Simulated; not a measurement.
# TiReS3: one candidate of a structure search

The task: take a trial cell of TiReS3 to zero force and stress.

Computed with an electronic-structure code (DFT PBE, scalar-relativistic, plane waves, PAW, unless a step's input says otherwise).

1 further run of the same task is left out (it didn't finish).

## (1) Starting point

It takes space group Pm-3m (No. 221, cubic). The conventional cell has a = 4.515 Å, b = 4.515 Å, c = 4.515 Å, α = 90.00°, β = 90.00°, γ = 90.00°. Ti (site symmetry m-3m) has 12 S at 3.19 Å as nearest neighbours. Around Re (site symmetry m-3m) lie 6 S at 2.26 Å. S (site symmetry 4/mmm) is surrounded by 2 Re at 2.26 Å and 4 Ti at 3.19 Å.

As a file:

```xyz
5
Lattice="4.5153 0.0000 0.0000 0.0000 4.5153 0.0000 0.0000 0.0000 4.5153" Properties=species:S:1:pos:R:3 pbc="T T T"
Ti    0.0000    0.0000    0.0000
Re    2.2577    2.2577    2.2577
S     0.0000    2.2577    2.2577
S     2.2577    0.0000    2.2577
S     2.2577    2.2577    0.0000
```

Recipe of the guess: species swapped into a database cell of LuBPd3 (Pm-3m, No. 221), with Ti on the Lu sites, Re on the B sites and S on the Pd sites. Its size is a rough estimate.

## (2) Probe: one point on a coarse mesh

Contents of input.yaml:

```yaml
crystal:
  lattice:
    - [4.51530554, 0.0, 0.0]
    - [0.0, 4.51530554, 0.0]
    - [0.0, 0.0, 4.51530554]
  atoms:
    - { symbol: Ti, position: [0.0, 0.0, 0.0], spin: 1.0 }
    - { symbol: Re, position: [0.5, 0.5, 0.5], spin: 1.0 }
    - { symbol: S, position: [0.0, 0.5, 0.5] }
    - { symbol: S, position: [0.5, 0.0, 0.5] }
    - { symbol: S, position: [0.5, 0.5, 0.0] }
basis:
  ecutwfc: 420
kpoints:
  mp_grid: { grid: [4, 4, 4] }
hamiltonian:
  xc: pbe
scf:
  occupations: { method: gaussian, width: 0.1 }
  lower_state_search: "off"
output:
  forces: true
  stress: true
  eigenvalues: true
  populations: true
magnetization:
  spin_polarized: true
```

Run with:

```bash
dft run input.yaml --threads 1 --pin off --max-ram 2560MiB --backend cpu --events-out ev --progress --plain --runs-dir out
```

The program printed, shortened:

```text
[...]
SCF converged after 24 iterations
Magnetization: 1.5620 μB (23.2810 up, 21.7190 down)
Absolute magnetization: 2.2772 μB (∫|ρ↑−ρ↓|, with the PAW one-centre terms)
Spin contamination: 0.2314 ħ² per cell (⟨S²⟩ above its minimum at these occupations)
Per-site moments (μB) at R_I (Å): [(1.6576776052621112, 1.3170313061660641), (0.024506741503554523, 0.931281767625), (-0.08550843020608949, 0.931281767625), (-0.08550843020608931, 0.931281767625), (-0.08550843020608938, 0.931281767625)]
Free energy (F): -16072.083448 eV
[...]
E sigma→0 (E₀):  -16072.071008 eV
Entropy (-TS):   -0.024880 eV (-4.976 meV/atom)
Fermi energy:    11.136703 eV
[...]
--- Forces (eV/Å), atoms counted from 1 ---
  atom   1  Ti    -0.00000000    -0.00000000    -0.00000000
  atom   2  Re     0.00000000    -0.00000000    -0.00000000
  atom   3  S      0.00000000     0.00000000    -0.00000000
  atom   4  S      0.00000000    -0.00000000    -0.00000000
  atom   5  S      0.00000000    -0.00000000    -0.00000000
[...]
--- Stress (GPa, compression-positive) ---
        8.690548       0.000000       0.000000
       -0.000000       8.690548       0.000000
        0.000000       0.000000       8.690548
  P = ⅓ Tr σ = 8.6905 GPa (86.905 kbar)
--- Band table (eV; the first three rows and the last of 20) ---
[...]
--- Löwdin populations: 5 sites ---
  site symbol       q [e]    m [muB]
     0     Ti     11.1393     1.9460
     1     Re     14.6279     0.0347
     2      S      6.2950    -0.1427
     3      S      6.2950    -0.1427
     4      S      6.2950    -0.1427
  spilling = 0.007731 (of n_electrons = 45.000000)
```

Wall time 7.3 s (1 thread of Arm Neoverse V2, shared host); peak memory 0.38 GiB.

Site by site:

```
atom  moment in the atom's sphere (μB)  Löwdin electrons
 Ti1                              1.66             11.14
 Re2                              0.02             14.63
  S3                             -0.09              6.29
  S4                             -0.09              6.29
  S5                             -0.09              6.29
```

The Löwdin counts miss 0.35 of the 45 electrons, which the atomic orbitals do not span, so they are no charges.

From the probe: pressure 8.7 GPa, largest force 0.00 eV/Å, gap on this mesh none (metal). A guess like this is first relaxed loosely on the coarse mesh.

## (3) A loose first relaxation

Changes to input.yaml since step 2:

```diff
@@ -27 +27,6 @@
   spin_polarized: true
+relax:
+  adjacent_minimum: "off"
+  f_tol: 0.04
+  max_steps: 70
+  cell: { stress_tol: 0.4 }
```

Run with:

```bash
dft run input.yaml --threads 1 --pin off --max-ram 2560MiB --backend cpu --events-out ev --progress --plain --runs-dir out
```

The program printed, shortened:

```text
Warning: RAYON_NUM_THREADS=1 ignored (pool sized by the plan → 1); use --threads N
[...]
Pseudopotentials: kind: paw
Pseudopotential: Ti, paw, valence charge 12, recommended cutoff 420 eV (normal), Ti.paw
Pseudopotential: Re, paw, valence charge 15, recommended cutoff 420 eV (normal), Re.paw
Pseudopotential: S, paw, valence charge 6, recommended cutoff 420 eV (normal), S.paw
Functional definition: PBE
[...]
Crystal: 5 atoms, lattice volume = 92.058 Å³
Basis set: ecut = 420 eV, 1791 PW (Γ), exchange–correlation on 64×64×64 points (8 copies of the dense FFT grid, shifted against one another)
Bands: 29, of which v1, the nominal top of the filled ones, is band 23 counted from 1 (22 counted from 0)
Symmetry: 48 space group operations
Space group: Pm-3m (ITA 221), of the structure as read, at distance tolerance 4.5e-5 Å
[...]
  F+E_penalty+E_count = -16072.25012642 eV   max|allowed force component| = 1.129e-29 eV/Å   (the final SCF, on the basis selected at the relaxed cell)
  cell:  # Å, volume = 98.9386 Å³
    - [4.625108202413466, -1.1555579666323415e-33, -5.135813185032629e-34]
    - [-1.1555579666323415e-33, 4.625108202413466, 2.5679065925163143e-34]
    - [-7.703719777548943e-34, 2.5679065925163143e-34, 4.625108202413466]
  atoms:
    - { symbol: Ti, position: [8.303189212470922e-34, 5.004661991078365e-34, 6.824539078743223e-35] }
    - { symbol: Re, position: [0.5, 0.5, 0.5] }
    - { symbol: S, position: [1.4786501337276986e-34, 0.5, 0.5] }
    - { symbol: S, position: [0.5, 4.549692719162151e-35, 0.5] }
    - { symbol: S, position: [0.5, 0.5, -4.549692719162151e-35] }
--- Löwdin populations: 5 sites ---
  site symbol       q [e]    m [muB]
     0     Ti     11.0914     2.0079
     1     Re     14.5614    -0.0152
     2      S      6.3427    -0.1502
     3      S      6.3427    -0.1502
     4      S      6.3427    -0.1502
  spilling = 0.007092 (of n_electrons = 45.000000)
```

Wall time 15 s (1 thread of Arm Neoverse V2, shared host); peak memory 0.4 GiB.

The steps of the relaxation:

| step | E - E(step 1) (eV/cell) | largest force component (eV/Å) | pressure (GPa) | volume (Å³) |
| --- | --- | --- | --- | --- |
| 1 | 0.0000 | 0.0000 | 8.69 | 92.06 |
| 2 | -0.1651 | 0.0000 | -0.32 | 98.94 |
| 3 | -0.1667 | 0.0000 | -0.32 | 98.94 |

Step 1 is the start. Step 3 repeats the geometry before it on a plane-wave basis chosen anew for that cell, so its energy need not be comparable with the rows above.

|  | before | after | change |
| --- | --- | --- | --- |
| a (Å) | 4.515 | 4.625 | +2.4 % |
| b (Å) | 4.515 | 4.625 | +2.4 % |
| c (Å) | 4.515 | 4.625 | +2.4 % |
| volume (Å³/atom) | 18.41 | 19.79 | +7.5 % |
| shortest distance (Å) | 2.258 | 2.313 | +2.4 % |
| space group (0.01 Å) | Pm-3m | Pm-3m | same |

Forces and stress were held to the start's 48 operations: a distortion of lower symmetry was not tested.

Per atom:

```
atom  moment in the atom's sphere (μB)  Löwdin electrons
 Ti1                              1.74             11.09
 Re2                             -0.01             14.56
  S3                             -0.09              6.34
  S4                             -0.09              6.34
  S5                             -0.09              6.34
```

The Löwdin counts miss 0.32 of the 45 electrons, which the atomic orbitals do not span, so they are no charges.

## (4) Final relaxation

The end of the coarse run is made exact in the group found at a tolerance of 0.06 Å and reduced to its primitive cell.

Contents of input.yaml:

```yaml
crystal:
  lattice:
    - [4.6251082024, 0.0, 0.0]
    - [0.0, 4.6251082024, 0.0]
    - [0.0, 0.0, 4.6251082024]
  atoms:
    - { symbol: Ti, position: [0.0, 0.0, 0.0], spin: 1.91 }
    - { symbol: Re, position: [0.5, 0.5, 0.5] }
    - { symbol: S, position: [0.0, 0.5, 0.5] }
    - { symbol: S, position: [0.5, 0.0, 0.5] }
    - { symbol: S, position: [0.5, 0.5, 0.0] }
basis:
  ecutwfc: 420
kpoints:
  mp_grid: { grid: [8, 8, 8] }
hamiltonian:
  xc: pbe
scf:
  occupations: { method: gaussian, width: 0.1 }
output:
  forces: true
  stress: true
  eigenvalues: true
  populations: true
magnetization:
  spin_polarized: true
relax:
  adjacent_minimum: "off"
  f_tol: 0.01
  max_steps: 80
  cell: { stress_tol: 0.05 }
```

Run with:

```bash
dft run input.yaml --threads 1 --pin off --max-ram 2560MiB --backend cpu --events-out ev --progress --plain --runs-dir out
```

The program printed, shortened:

```text
Warning: RAYON_NUM_THREADS=1 ignored (pool sized by the plan → 1); use --threads N
[...]
[... 5 set-up lines as earlier in the session ...]
[...]
Crystal: 5 atoms, lattice volume = 98.939 Å³
Basis set: ecut = 420 eV, 1935 PW (Γ), exchange–correlation on 64×64×64 points (8 copies of the dense FFT grid, shifted against one another)
Bands: 29, of which v1, the nominal top of the filled ones, is band 23 counted from 1 (22 counted from 0)
[... 1 set-up line as earlier in the session ...]
Space group: Pm-3m (ITA 221), of the structure as read, at distance tolerance 4.6e-5 Å
[...]
  F+E_penalty+E_count = -16072.32486273 eV   max|allowed force component| = 9.940e-30 eV/Å   (the final SCF, on the basis selected at the relaxed cell)
  cell:  # Å, volume = 99.1250 Å³
    - [4.62801120533373, -3.209883240645393e-35, -5.617295671129437e-35]
    - [-3.209883240645393e-35, 4.62801120533373, 1.2037062152420224e-35]
    - [-5.617295671129437e-35, 1.2037062152420224e-35, 4.62801120533373]
  atoms:
    - { symbol: Ti, position: [2.385668217230666e-37, -1.3690482382971437e-37, -1.4910426357691661e-38] }
    - { symbol: Re, position: [0.5, 0.5, 0.5] }
    - { symbol: S, position: [-8.67515715356603e-38, 0.5, 0.5] }
    - { symbol: S, position: [0.5, 5.4219732209788524e-39, 0.5] }
    - { symbol: S, position: [0.5, 0.5, -2.1687892883914742e-38] }
--- Löwdin populations: 5 sites ---
  site symbol       q [e]    m [muB]
     0     Ti     11.1196     2.2065
     1     Re     14.5508     0.6190
     2      S      6.3386    -0.0785
     3      S      6.3386    -0.0785
     4      S      6.3386    -0.0785
  spilling = 0.006972 (of n_electrons = 45.000000)
```

It took 41 s on 1 thread of Arm Neoverse V2, shared host; peak memory 0.51 GiB.

Relaxation path:

```csv
step,energy from step 1 (eV/cell),largest force component (eV/Å),pressure (GPa),volume (Å³)
1,0.0000,0.0000,0.19,98.94
2,-0.0001,0.0000,-0.01,99.12
3,-0.0001,0.0000,-0.01,99.12
```

Step 1 is the start. Step 3 repeats the geometry before it on a plane-wave basis chosen anew for that cell, so its energy need not be comparable with the rows above.

|  | before | after | change |
| --- | --- | --- | --- |
| a (Å) | 4.625 | 4.628 | +0.1 % |
| b (Å) | 4.625 | 4.628 | +0.1 % |
| c (Å) | 4.625 | 4.628 | +0.1 % |
| volume (Å³/atom) | 19.79 | 19.83 | +0.2 % |
| shortest distance (Å) | 2.313 | 2.314 | +0.1 % |
| space group (0.01 Å) | Pm-3m | Pm-3m | same |

Forces and stress were held to the start's 48 operations: a distortion of lower symmetry was not tested.

Per atom:

```
atom  moment in the atom's sphere (μB)  Löwdin electrons
 Ti1                              1.89             11.12
 Re2                              0.46             14.55
  S3                             -0.05              6.34
  S4                             -0.05              6.34
  S5                             -0.05              6.34
```

The Löwdin counts miss 0.31 of the 45 electrons, which the atomic orbitals do not span, so they are no charges.

## (5) A further run, with the input changed

Contents of input.yaml:

```yaml
crystal:
  lattice:
    - [4.6280112053, 0.0, 0.0]
    - [0.0, 4.6280112053, 0.0]
    - [0.0, 0.0, 4.6280112053]
  atoms:
    - { symbol: Xx, position: [0.0, 0.0, 0.0], spin: 1.91 }
    - { symbol: Re, position: [0.5, 0.5, 0.5] }
    - { symbol: S, position: [0.0, 0.5, 0.5] }
    - { symbol: S, position: [0.5, 0.0, 0.5] }
    - { symbol: S, position: [0.5, 0.5, 0.0] }
basis:
  ecutwfc: 420
kpoints:
  mp_grid: { grid: [8, 8, 8] }
hamiltonian:
  xc: pbe
scf:
  occupations: { method: gaussian, width: 0.1 }
  max_iter: 75
output:
  forces: true
  eigenvalues: true
  stress: true
magnetization:
  spin_polarized: true
```

Run with:

```bash
dft run input.yaml --threads 1 --pin off --max-ram 2560MiB --backend cpu --events-out ev --progress --plain --runs-dir out
```

The program printed:

```text
Error: YAML parse error: error: line 7 column 17: `Xx` is not an element symbol (H … Og, case-exact)
 --> <input>:7:17
  |
5 |     - [0.0, 0.0, 4.6280112053]
6 |   atoms:
7 |     - { symbol: Xx, position: [0.0, 0.0, 0.0], spin: 1.91 }
  |                 ^ `Xx` is not an element symbol (H … Og, case-exact)
8 |     - { symbol: Re, position: [0.5, 0.5, 0.5] }
9 |     - { symbol: S, position: [0.0, 0.5, 0.5] }
  |
```

It took 0.02 s on 1 thread of Arm Neoverse V2, shared host; peak memory 0.02 GiB.

## (6) What went wrong

The program refused the input before any cycle. The line that matters: «line 7 column 17: `Xx` is not an element symbol (H … Og, case-exact)»

An atom's symbol is no element symbol as the program reads them.

What to do: mend the symbol.

## (7) What came out

| quantity | value |
| --- | --- |
| symmetry at the end (tolerance 0.05 Å) | space group Pm-3m (No. 221) |
| conventional cell | a = 4.628 Å, b = 4.628 Å, c = 4.628 Å, α = 90.00°, β = 90.00°, γ = 90.00° |
| volume | 19.83 Å³/atom |
| energy over the elements | +0.32 eV/atom |
| gap on the mesh | none (metal) |
| total moment | 2.63 μB/cell |

In words: The space group Pm-3m (No. 221) is kept, and the volume per atom grows by 7.7 % from the first guess. With a positive formation energy it can't be a ground state. No finished test with a distortion of lower symmetry is shown, so the end may be a saddle point. The runs treat Re without spin-orbit coupling. Other magnetic orders were not searched.
